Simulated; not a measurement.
# CsRb: one candidate of a structure search

Aim: relax a trial structure of CsRb and see where it ends.

Program: an electronic-structure code. Level of theory: DFT PBE, scalar-relativistic, plane waves, PAW. These are calculated values, not measurements.

## (1) The starting structure

The structure is cubic, space group Pm-3m (No. 221). Conventional cell: a = 4.948 Å, b = 4.948 Å, c = 4.948 Å, α = 90.00°, β = 90.00°, γ = 90.00°. Cs (site symmetry m-3m) is surrounded by 8 Rb at 4.29 Å. Around Rb (site symmetry m-3m) lie 8 Cs at 4.29 Å.

As a file:

```cif
data_structure
_symmetry_space_group_name_H-M 'P 1'
_symmetry_Int_Tables_number 1
_cell_length_a 4.9480
_cell_length_b 4.9480
_cell_length_c 4.9480
_cell_angle_alpha 90.000
_cell_angle_beta 90.000
_cell_angle_gamma 90.000
_cell_volume 121.14
loop_
_atom_site_label
_atom_site_type_symbol
_atom_site_fract_x
_atom_site_fract_y
_atom_site_fract_z
_atom_site_occupancy
Cs1 Cs 0.50000 0.50000 0.50000 1
Rb1 Rb 0.00000 0.00000 0.00000 1
```

A structure generator made this guess: species swapped into a database cell of NdMg (Pm-3m, No. 221), with Cs on the Nd sites and Rb on the Mg sites. Its size is a rough estimate.

## (2) Probe: one point on a coarse mesh

input.yaml

```yaml
crystal:
  lattice:
    - [4.94799264, 0.0, 0.0]
    - [0.0, 4.94799264, 0.0]
    - [0.0, 0.0, 4.94799264]
  atoms:
    - { symbol: Cs, position: [0.5, 0.5, 0.5] }
    - { symbol: Rb, position: [0.0, 0.0, 0.0] }
basis:
  ecutwfc: 420
kpoints:
  mp_grid: { grid: [4, 4, 4] }
hamiltonian:
  xc: pbe
scf:
  occupations: { method: gaussian, width: 0.1 }
  lower_state_search: "off"
output:
  forces: true
  stress: true
  eigenvalues: true
```

On the command line:

```console
$ dft run input.yaml --threads 1 --pin off --max-ram 2560MiB --backend cpu --events-out ev --progress --plain --runs-dir out
```

Standard output, cut to the lines that bear on the results:

```text
[...]
SCF converged after 6 iterations
Free energy (F): -8937.547368 eV
[...]
E sigma→0 (E₀):  -8937.540475 eV
Entropy (-TS):   -0.013785 eV (-6.892 meV/atom)
Fermi energy:    5.011687 eV
[...]
--- Forces (eV/Å), atoms counted from 1 ---
  atom   1  Cs     0.00000000     0.00000000     0.00000000
  atom   2  Rb    -0.00000000    -0.00000000    -0.00000000
[...]
--- Stress (GPa, compression-positive) ---
        3.134240       0.000000       0.000000
        0.000000       3.134240       0.000000
        0.000000       0.000000       3.134240
  P = ⅓ Tr σ = 3.1342 GPa (31.342 kbar)
--- Band table (eV; the first three rows and the last of 10) ---
  k-point 0: bands = ["-23.7537", "-18.5871", "-7.8700", "-7.8700", "-7.8700", "-5.3584", "-5.3584", "-5.3584", "2.6674", "5.3082", "5.3082", "8.4148", "8.4148"]
[...]
```

Wall time 1.4 s (1 thread of Intel Xeon at 2.70GHz, shared host); peak memory 0.35 GiB.

Read-out: pressure 3.1 GPa, largest force 0.00 eV/Å, gap on this mesh none (metal). The coarse relaxation is skipped.

## (3) Relaxation on the finer mesh

Edit input.yaml of step 2 so:

```diff
@@ -11,3 +11,3 @@
 kpoints:
-  mp_grid: { grid: [4, 4, 4] }
+  mp_grid: { grid: [12, 12, 12] }
 hamiltonian:
@@ -16,3 +16,2 @@
   occupations: { method: gaussian, width: 0.1 }
-  lower_state_search: "off"
 output:
@@ -21 +20,6 @@
   eigenvalues: true
+relax:
+  adjacent_minimum: "off"
+  f_tol: 0.01
+  max_steps: 80
+  cell: { stress_tol: 0.05 }
```

On the command line:

```console
$ dft run input.yaml --threads 1 --pin off --max-ram 2560MiB --backend cpu --events-out ev --progress --plain --runs-dir out
```

Standard output:

```text
Warning: RAYON_NUM_THREADS=1 ignored (pool sized by the plan → 1); use --threads N
Engine: dft, x86_64-unknown-linux-gnu
Pseudopotentials: kind: paw
Pseudopotential: Cs, paw, valence charge 9, recommended cutoff 420 eV (normal), Cs.paw
Pseudopotential: Rb, paw, valence charge 9, recommended cutoff 420 eV (normal), Rb.paw
Functional definition: PBE
  parameter kappa = 0.804
  parameter beta = 0.06672455060314922
  exchange = pbe_x(kappa = kappa, mu = beta*pi^2/3)
  correlation = pbe_c(beta = beta)
Crystal: 2 atoms, lattice volume = 121.140 Å³
Basis set: ecut = 420 eV, 2373 PW (Γ), exchange–correlation on 72×72×72 points (8 copies of the dense FFT grid, shifted against one another)
Bands: 13, of which v1, the nominal top of the filled ones, is band 9 counted from 1 (8 counted from 0)
Symmetry: 48 space group operations
Space group: Pm-3m (ITA 221), of the structure as read, at distance tolerance 4.9e-5 Å
k-points: 84 of 1728
Non-local potential: Cs, projectors of the file, l = 0: 3, l = 1: 2, l = 2: 2, l = 3: 2
Non-local potential: Rb, projectors of the file, l = 0: 3, l = 1: 2, l = 2: 2
PAW form: soft (Blöchl's): semilocal exchange-correlation on the pseudo side does not see the compensation charge
PAW one-centre angular grid: Cs, 194 points (default); XC on 64 Gauss nodes
PAW one-centre angular grid: Rb, 110 points (default); XC on 64 Gauss nodes
Initial density: superposition of atomic densities (neutral atoms: chi_scale 0, normalization atom), corrected by the library's trained network
Initial wavefunctions: pseudopotential atomic-orbital guess
Functional: x = pbe(κ = 0.804, μ = 0.2195149727645171), c = pbe(β = 0.06672455060314922)
SCF iter   1: F=—  HF=-8937.573128 eV  |F-HF|=—  |Δ(HF+E_count)|=         —  Δρ=1.71e-3  dr2=8.25e-3  ethr=1.77e-3  ⟨swp⟩=6.4  Hψ=7173  notcnv=0
preconditioner: auto → Kerker (q_TF=auto, 1.986 Å⁻¹)  [metal: Δε(μ)=0.008 eV  Ē_g=2.121 eV  σ=0.100 eV  W_gap=0.05  n_scr=18 (ndim 8)  ℏωp=4.8 eV  f_vac=0.000  D(μ)=2.24/eV (n_scr^D=18)]
SCF iter   2: F=—  HF=-8937.573515 eV  |F-HF|=—  |Δ(HF+E_count)|=   3.87e-4  Δρ=1.20e-3  dr2=4.95e-3  ethr=4.59e-5  ⟨swp⟩=1.5  Hψ=1962  notcnv=0
SCF iter   3: F=—  HF=-8937.573766 eV  |F-HF|=—  |Δ(HF+E_count)|=   2.51e-4  Δρ=4.32e-4  dr2=8.80e-4  ethr=2.75e-5  ⟨swp⟩=1.4  Hψ=1123  notcnv=0
SCF iter   4: F=—  HF=-8937.573597 eV  |F-HF|=—  |Δ(HF+E_count)|=   1.70e-4  Δρ=1.32e-4  dr2=4.41e-5  ethr=4.89e-6  ⟨swp⟩=2.1  Hψ=1263  notcnv=0
SCF iter   5: F=—  HF=-8937.573592 eV  |F-HF|=—  |Δ(HF+E_count)|=   4.95e-6  Δρ=3.68e-5  dr2=2.17e-6  ethr=2.45e-7  ⟨swp⟩=2.5  Hψ=1718  notcnv=0
SCF iter   6: F=-8937.573594 eV  HF=-8937.573594 eV  |F-HF|=7.37e-8  |Δ(HF+E_count)|=   2.26e-6  Δρ=6.72e-6  dr2=3.86e-8  ethr=5.56e-10  ⟨swp⟩=5.6  Hψ=6893  notcnv=0
SCF 1 converged in 6 iterations: F = -8937.573594 eV  dr2 = 3.86e-8
relax step   1: F+E_penalty+E_count = -8937.57359390 eV  Δ(F+E_penalty+E_count) = +0.000e0 eV  max|allowed force component| = 6.861e-30 eV/Å  Δτ_max = 0.0000 Å  P = +3.068 GPa  Ω = 121.140 Å³  (6 SCF iters, dr2 threshold 1.00e-7 eV, accepted)
Crystal: 2 atoms, lattice volume = 132.878 Å³
Basis set: ecut = 420 eV, 2553 PW (Γ), exchange–correlation on 72×72×72 points (8 copies of the dense FFT grid, shifted against one another)
Initial density: handed on by an earlier stage of this run
Initial wavefunctions: those handed on with the density
iter 1 solved again at ethr=9.20e-6 eV; its pass at ethr=3.10e-3 eV (dr2=1.66e-3 eV) is discarded
SCF iter   1: F=—  HF=-8937.764971 eV  |F-HF|=—  |Δ(HF+E_count)|=         —  Δρ=8.32e-4  dr2=2.16e-3  ethr=9.20e-6  ⟨swp⟩=2.2  Hψ=9167  notcnv=0
preconditioner: auto → Kerker (q_TF=auto, 1.955 Å⁻¹)  [metal: Δε(μ)=0.021 eV  Ē_g=2.106 eV  σ=0.100 eV  W_gap=0.12  n_scr=18 (ndim 8)  ℏωp=4.6 eV  f_vac=0.000  D(μ)=2.03/eV (n_scr^D=6)]
SCF iter   2: F=—  HF=-8937.764498 eV  |F-HF|=—  |Δ(HF+E_count)|=   4.73e-4  Δρ=5.18e-4  dr2=9.13e-4  ethr=9.20e-6  ⟨swp⟩=1.1  Hψ=1141  notcnv=0
SCF iter   3: F=—  HF=-8937.764199 eV  |F-HF|=—  |Δ(HF+E_count)|=   2.99e-4  Δρ=1.43e-4  dr2=3.80e-5  ethr=5.07e-6  ⟨swp⟩=2.4  Hψ=1791  notcnv=0
SCF iter   4: F=—  HF=-8937.764218 eV  |F-HF|=—  |Δ(HF+E_count)|=   1.91e-5  Δρ=2.79e-5  dr2=1.37e-6  ethr=2.11e-7  ⟨swp⟩=2.6  Hψ=1817  notcnv=0
SCF iter   5: F=-8937.764219 eV  HF=-8937.764219 eV  |F-HF|=5.60e-8  |Δ(HF+E_count)|=   1.56e-6  Δρ=6.48e-6  dr2=8.67e-8  ethr=1.11e-9  ⟨swp⟩=6.8  Hψ=5940  notcnv=0
SCF 2 converged in 5 iterations: F = -8937.764219 eV  dr2 = 8.67e-8
relax step   2: F+E_penalty+E_count = -8937.76421935 eV  Δ(F+E_penalty+E_count) = -1.906e-1 eV  max|allowed force component| = 7.806e-31 eV/Å  Δτ_max = 0.0000 Å  P = +2.182 GPa  Ω = 132.878 Å³  energy of the carried Pulay correction = -4.216e-5 eV  (5 SCF iters, dr2 threshold 2.00e-7 eV, accepted)
Crystal: 2 atoms, lattice volume = 152.379 Å³
Basis set: ecut = 420 eV, 2945 PW (Γ), exchange–correlation on 72×72×72 points (8 copies of the dense FFT grid, shifted against one another)
iter 1 solved again at ethr=1.62e-5 eV; its pass at ethr=3.10e-3 eV (dr2=2.92e-3 eV) is discarded
SCF iter   1: F=—  HF=-8937.965222 eV  |F-HF|=—  |Δ(HF+E_count)|=         —  Δρ=9.51e-4  dr2=3.49e-3  ethr=1.62e-5  ⟨swp⟩=2.1  Hψ=9331  notcnv=0
preconditioner: auto → Kerker (q_TF=auto, 1.911 Å⁻¹)  [metal: Δε(μ)=0.040 eV  Ē_g=2.065 eV  σ=0.100 eV  W_gap=0.22  n_scr=18 (ndim 8)  ℏωp=4.3 eV  f_vac=0.000  D(μ)=1.88/eV (n_scr^D=6)]
SCF iter   2: F=—  HF=-8937.964443 eV  |F-HF|=—  |Δ(HF+E_count)|=   7.79e-4  Δρ=6.12e-4  dr2=1.59e-3  ethr=1.62e-5  ⟨swp⟩=1.0  Hψ=1105  notcnv=0
SCF iter   3: F=—  HF=-8937.963942 eV  |F-HF|=—  |Δ(HF+E_count)|=   5.01e-4  Δρ=2.00e-4  dr2=7.69e-5  ethr=8.85e-6  ⟨swp⟩=2.3  Hψ=1675  notcnv=0
SCF iter   4: F=—  HF=-8937.963972 eV  |F-HF|=—  |Δ(HF+E_count)|=   3.02e-5  Δρ=4.95e-5  dr2=6.37e-6  ethr=4.27e-7  ⟨swp⟩=2.2  Hψ=1756  notcnv=0
SCF iter   5: F=—  HF=-8937.963973 eV  |F-HF|=—  |Δ(HF+E_count)|=   8.62e-7  Δρ=1.71e-5  dr2=1.02e-6  ethr=3.54e-8  ⟨swp⟩=2.3  Hψ=1742  notcnv=0
SCF iter   6: F=-8937.963973 eV  HF=-8937.963973 eV  |F-HF|=5.92e-8  |Δ(HF+E_count)|=   9.76e-8  Δρ=3.79e-6  dr2=1.12e-7  ethr=1.11e-9  ⟨swp⟩=6.9  Hψ=6050  notcnv=0
SCF 3 converged in 6 iterations: F = -8937.963973 eV  dr2 = 1.12e-7
relax step   3: F+E_penalty+E_count = -8937.96397286 eV  Δ(F+E_penalty+E_count) = -1.998e-1 eV  max|allowed force component| = 1.050e-30 eV/Å  Δτ_max = 0.0000 Å  P = +1.183 GPa  Ω = 152.379 Å³  energy of the carried Pulay correction = -1.043e-4 eV  (6 SCF iters, dr2 threshold 2.00e-7 eV, accepted)
[... 11 lines left out ...]
relax step   4: F+E_penalty+E_count = -8938.07429960 eV  Δ(F+E_penalty+E_count) = -1.103e-1 eV  max|allowed force component| = 6.553e-31 eV/Å  Δτ_max = 0.0000 Å  P = +0.512 GPa  Ω = 173.970 Å³  energy of the carried Pulay correction = -1.636e-4 eV  (6 SCF iters, dr2 threshold 2.00e-7 eV, accepted)
[... 11 lines left out ...]
relax step   5: F+E_penalty+E_count = -8938.11271598 eV  Δ(F+E_penalty+E_count) = -3.842e-2 eV  max|allowed force component| = 2.345e-30 eV/Å  Δτ_max = 0.0000 Å  P = +0.106 GPa  Ω = 194.952 Å³  energy of the carried Pulay correction = -2.137e-4 eV  (6 SCF iters, dr2 threshold 2.00e-7 eV, accepted)
[... 11 lines left out ...]
relax step   6: F+E_penalty+E_count = -8938.11501619 eV  Δ(F+E_penalty+E_count) = -2.300e-3 eV  max|allowed force component| = 1.971e-30 eV/Å  Δτ_max = 0.0000 Å  P = +0.014 GPa  Ω = 201.261 Å³  energy of the carried Pulay correction = -2.275e-4 eV  (6 SCF iters, dr2 threshold 2.79e-8 eV, accepted)
[... 12 lines left out ...]
relax step   7: F+E_penalty+E_count = -8938.12179732 eV  Δ(F+E_penalty+E_count) = -6.781e-3 eV  max|allowed force component| = 1.064e-30 eV/Å  Δτ_max = 0.0000 Å  P = +0.057 GPa  Ω = 201.261 Å³  stress off target by 5.71e-2 GPa  SCF on the basis re-selected at this cell (its energy is not comparable with the rows above)  (7 SCF iters)
[... 12 lines left out ...]
relax step   8: F+E_penalty+E_count = -8938.12257045 eV  Δ(F+E_penalty+E_count) = -7.731e-4 eV  max|allowed force component| = 1.578e-30 eV/Å  Δτ_max = 0.0000 Å  P = +0.016 GPa  Ω = 204.684 Å³  energy of the carried Pulay correction = -2.965e-6 eV  (6 SCF iters, dr2 threshold 8.15e-9 eV, accepted)
[... 12 lines left out ...]
relax step   9: F+E_penalty+E_count = -8938.12263968 eV  Δ(F+E_penalty+E_count) = -6.923e-5 eV  max|allowed force component| = 7.889e-31 eV/Å  Δτ_max = 0.0000 Å  P = +0.000 GPa  Ω = 206.058 Å³  energy of the carried Pulay correction = -4.411e-6 eV  (7 SCF iters, accepted)
iter 1 solved again at ethr=6.32e-8 eV; its pass at ethr=3.10e-3 eV (dr2=1.14e-5 eV) is discarded
SCF iter   1: F=—  HF=-8938.122636 eV  |F-HF|=—  |Δ(HF+E_count)|=         —  Δρ=1.76e-6  dr2=4.48e-10  ethr=6.32e-8  ⟨swp⟩=4.3  Hψ=11618  notcnv=0
eigensolver tolerance schedule: the retry pair's looser diagonalisation over-reported the residual by 25366.70 of it (diagonalisation noise at 1.07 of the residual, at the tolerance the schedule requests for it); recorded, not acted on — ethr = c·dr2/N_el stays at c = 1.0e-1
preconditioner: auto → Kerker (q_TF=auto, 1.817 Å⁻¹)  [metal: Δε(μ)=0.022 eV  Ē_g=1.936 eV  σ=0.100 eV  W_gap=0.12  n_scr=18 (ndim 8)  ℏωp=3.7 eV  f_vac=0.000  D(μ)=2.16/eV (n_scr^D=6)]
SCF iter   2: F=—  HF=-8938.122643 eV  |F-HF|=—  |Δ(HF+E_count)|=   6.73e-6  Δρ=9.41e-7  dr2=1.35e-10  ethr=2.49e-12  ⟨swp⟩=4.1  Hψ=2955  notcnv=0
SCF iter   3: F=—  HF=-8938.122643 eV  |F-HF|=—  |Δ(HF+E_count)|=   2.84e-8  Δρ=3.76e-7  dr2=3.06e-11  ethr=1.00e-12  ⟨swp⟩=2.7  Hψ=1663  notcnv=0
SCF iter   4: F=-8938.122643 eV  HF=-8938.122643 eV  |F-HF|=0.00e0  |Δ(HF+E_count)|=   5.20e-9  Δρ=1.96e-8  dr2=4.93e-12  ethr=1.00e-12  ⟨swp⟩=7.5  Hψ=6069  notcnv=0
SCF 10 converged in 4 iterations: F = -8938.122643 eV  dr2 = 4.93e-12
relax step  10: F+E_penalty+E_count = -8938.12264320 eV  Δ(F+E_penalty+E_count) = -3.518e-6 eV  max|allowed force component| = 1.101e-30 eV/Å  Δτ_max = 0.0000 Å  P = +0.000 GPa  Ω = 206.058 Å³  stress off target by 4.41e-4 GPa  SCF on the basis re-selected at this cell (its energy is not comparable with the rows above)  (4 SCF iters)
basis re-selected at this cell: Δ(F+E_penalty+E_count) = -3.518e-6 eV, ΔP = -0.000 GPa vs the last step (what re-selecting the basis moved, of the pressure what is left beyond the Pulay correction that the steps carried, after the strain that the cell walked since its last selection, with what the two solves' SCF thresholds leave and, on support functions, any second-order correction that the steps lacked; it is no measure of the basis error at this ecutwfc). This SCF's stress stands 4.41e-4 GPa from its target on what of the cell is left free (relax.cell.stress_tol is 5.00e-2 GPa) and its largest allowed force component is 1.10e-30 eV/Å (relax.f_tol is 1.00e-2 eV/Å): within both
SCF converged after 4 iterations
Free energy (F): -8938.122643 eV
Harris-Foulkes:  -8938.122643 eV  (|F-HF|=0.00e0)
Internal energy: -8938.111838 eV  (E = F + TS)
E sigma→0 (E₀):  -8938.117240 eV
Entropy (-TS):   -0.010805 eV (-5.403 meV/atom)
Fermi energy:    2.084157 eV
--- Per-component energies (eV) ---
  E_band       = -210.854689
  E_kinetic    = 331.404306
  E_local      = -1107.018510  (includes V_loc(G=0)·N_el)
  E_nonlocal   = 203.861622
  E_hartree    = 339.173120
  E_xc         = -302.109975
  E_vxc        = -259.672992  (∫ρ·V_xc dr)
  E_paw        = -7684.772815  (= ΣΔE_a)
  E_vpaw       = -57.775359  (= ΣTr[D̂ρ^β])
  E_aug_tail   = -0.000002  (compensation charges beyond the density's cutoff)
  E_ewald      = -718.649583
  E_smearing   = -0.010805  (= −TS)
  E_closure    = -0.000000  (closes the sum)
  Σ components = -8938.122643   (vs F -8938.122643, Δ=0.00e0)
--- Forces (eV/Å), atoms counted from 1 ---
  atom   1  Cs     0.00000000     0.00000000     0.00000000
  atom   2  Rb     0.00000000    -0.00000000     0.00000000
  max |Σ_I F_I| component: 2.53e-30 eV/Å
--- Stress (GPa, compression-positive) ---
        0.000441       0.000000      -0.000000
        0.000000       0.000441      -0.000000
       -0.000000      -0.000000       0.000441
  P = ⅓ Tr σ = 0.0004 GPa (0.004 kbar)
--- Band table (eV; the first three rows and the last of 84) ---
  k-point 0: bands = ["-26.8299", "-21.7161", "-10.9129", "-10.9129", "-10.9129", "-8.5119", "-8.5119", "-8.5119", "0.2881", "2.9984", "2.9984", "5.0656", "5.0656"]
  k-point 1: bands = ["-26.8299", "-21.7161", "-10.9135", "-10.9128", "-10.9128", "-8.5142", "-8.5117", "-8.5117", "0.3280", "2.9793", "3.0249", "4.9582", "4.9582"]
  k-point 2: bands = ["-26.8299", "-21.7159", "-10.9152", "-10.9126", "-10.9126", "-8.5206", "-8.5114", "-8.5114", "0.4462", "2.8903", "3.1041", "4.7846", "4.7846"]
  k-point 83: bands = ["-26.8296", "-21.7142", "-10.9202", "-10.9202", "-10.9202", "-8.5393", "-8.5393", "-8.5393", "2.9397", "2.9397", "2.9397", "3.5567", "3.5567"]
--- Relaxed structure (8 steps of the walk, 8 accepted, 2 SCFs on fresh bases) ---
  F+E_penalty+E_count = -8938.12264320 eV   max|allowed force component| = 1.101e-30 eV/Å   (the final SCF, on the basis selected at the relaxed cell)
  cell:  # Å, volume = 206.0576 Å³
    - [5.906491134791389, -3.354327986474436e-33, 4.49383653690355e-34]
    - [-1.861732279574328e-33, 5.906491134791389, -2.5679065925163143e-34]
    - [-6.419766481290793e-35, -2.5679065925163143e-34, 5.906491134791389]
  atoms:
    - { symbol: Cs, position: [0.5, 0.5, 0.5] }
    - { symbol: Rb, position: [-1.0055227210264185e-34, 5.8790642964069406e-36, 6.487243361473802e-36] }
```

Wall time 2.3 min (1 thread of Intel Xeon at 2.70GHz, shared host); peak memory 0.57 GiB.

The steps of the relaxation:

```csv
step,E - E(step 1) (eV/cell),largest force component (eV/Å),pressure (GPa),volume (Å³)
1,0.0000,0.0000,3.07,121.14
2,-0.1906,0.0000,2.18,132.88
3,-0.3904,0.0000,1.18,152.38
4,-0.5007,0.0000,0.51,173.97
5,-0.5391,0.0000,0.11,194.95
6,-0.5414,0.0000,0.01,201.26
7,-0.5482,0.0000,0.06,201.26
8,-0.5490,0.0000,0.02,204.68
9,-0.5490,0.0000,0.00,206.06
10,-0.5490,0.0000,0.00,206.06
```

Step 1 is the start. Steps 7, 10 each repeat the geometry before them on a plane-wave basis chosen anew, so the energy can jump there without any move.

|  | before | after | change |
| --- | --- | --- | --- |
| a (Å) | 4.948 | 5.906 | +19.4 % |
| b (Å) | 4.948 | 5.906 | +19.4 % |
| c (Å) | 4.948 | 5.906 | +19.4 % |
| volume (Å³/atom) | 60.57 | 103.03 | +70.1 % |
| shortest distance (Å) | 4.285 | 5.115 | +19.4 % |
| space group (0.01 Å) | Pm-3m | Pm-3m | same |

Forces and stress were held to the start's 48 operations: a distortion of lower symmetry was not tested.

(Part 1 of 2 ends here.)
